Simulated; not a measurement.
Write a Python script for the program's Python interface that makes an atomisation energy of BFH2O2, SMILES OB(O)F. Settings (for the species named): PBE, cc-pVTZ basis, multiplicity 1.

The script reads `bfh2o2.xyz`:
```text
6

O    -0.89260    0.90080   -0.12650
B    -0.12330   -0.26280   -0.07830
O     1.23830   -0.17390    0.34570
F    -0.60900   -1.52630   -0.45340
H    -0.80430    1.28690   -1.07330
H     1.23290   -0.28870    1.33950
```

The script, `bfh2o2_tae.py`:
```python
# -*- coding: utf-8 -*-
'''Atomisation energy of BFH2O2 at the given geometry.'''

from collections import Counter

import dft as az


def total_energy(molecule, charge=0, unpaired=0):
    calc = (
        molecule.calculation()
        .basis(gaussian='cc-pVTZ')
        .functional('pbe')
    )
    if charge:
        calc = calc.charge(charge)
    if unpaired:
        calc = calc.spin('collinear', total=unpaired)
    report = calc.run().report
    if report['published_state_doubts']:
        print('  doubts:', report['published_state_doubts'])
    return report['free_energy_ev']

bfh2o2 = az.Crystal.molecule_from_extxyz('bfh2o2.xyz')

# Hund ground states
unpaired = {'O': 2, 'B': 1, 'F': 1, 'H': 1}
counts = Counter(site.symbol for site in bfh2o2.cartesian_sites)
atom_energy = {s: total_energy(az.Crystal.molecule().atom(s, (0, 0, 0)), 0, unpaired[s]) for s in counts}
whole = total_energy(bfh2o2, 0, 0)
for s, e in atom_energy.items():
    print(f'{s:2s} x{counts[s]}  {e:14.5f} eV')
print(f'BFH2O2: {whole:.5f} eV')
split = sum(counts[s] * e for s, e in atom_energy.items()) - whole
print(f'atomisation energy (no zero-point term): {23.060548 * split:.1f} kcal/mol, {split / sum(counts.values()):.3f} eV an atom')
```

`python bfh2o2_tae.py` gives:
```text
O  x2     -2040.98757 eV
B  x1      -669.66847 eV
F  x1     -2711.92343 eV
H  x2       -13.59534 eV
BFH2O2: -7518.34906 eV
atomisation energy (no zero-point term): 636.3 kcal/mol, 4.599 eV an atom
```

636.3 kcal/mol from the electronic energies, without the zero-point term.

What to keep in mind:
- Total energies depend on the basis set; only differences at equal settings carry meaning.
- The geometry is a force-field or estimated start, not a minimum of this method, and the basis set is short of its limit. All parts are taken at fixed geometry, without zero-point energy.
- This functional overbinds, so such energies come out a few per cent too high (LDA far more).
- It ran for 1.9 s on 1 thread of AMD EPYC 9R45 (Zen 5) (shared host), peak memory 0.2 GiB.

(A comment or docstring line of the script was reworded after the run, the code is as it ran; lines on the test bed's own set-up are left out of the output.)
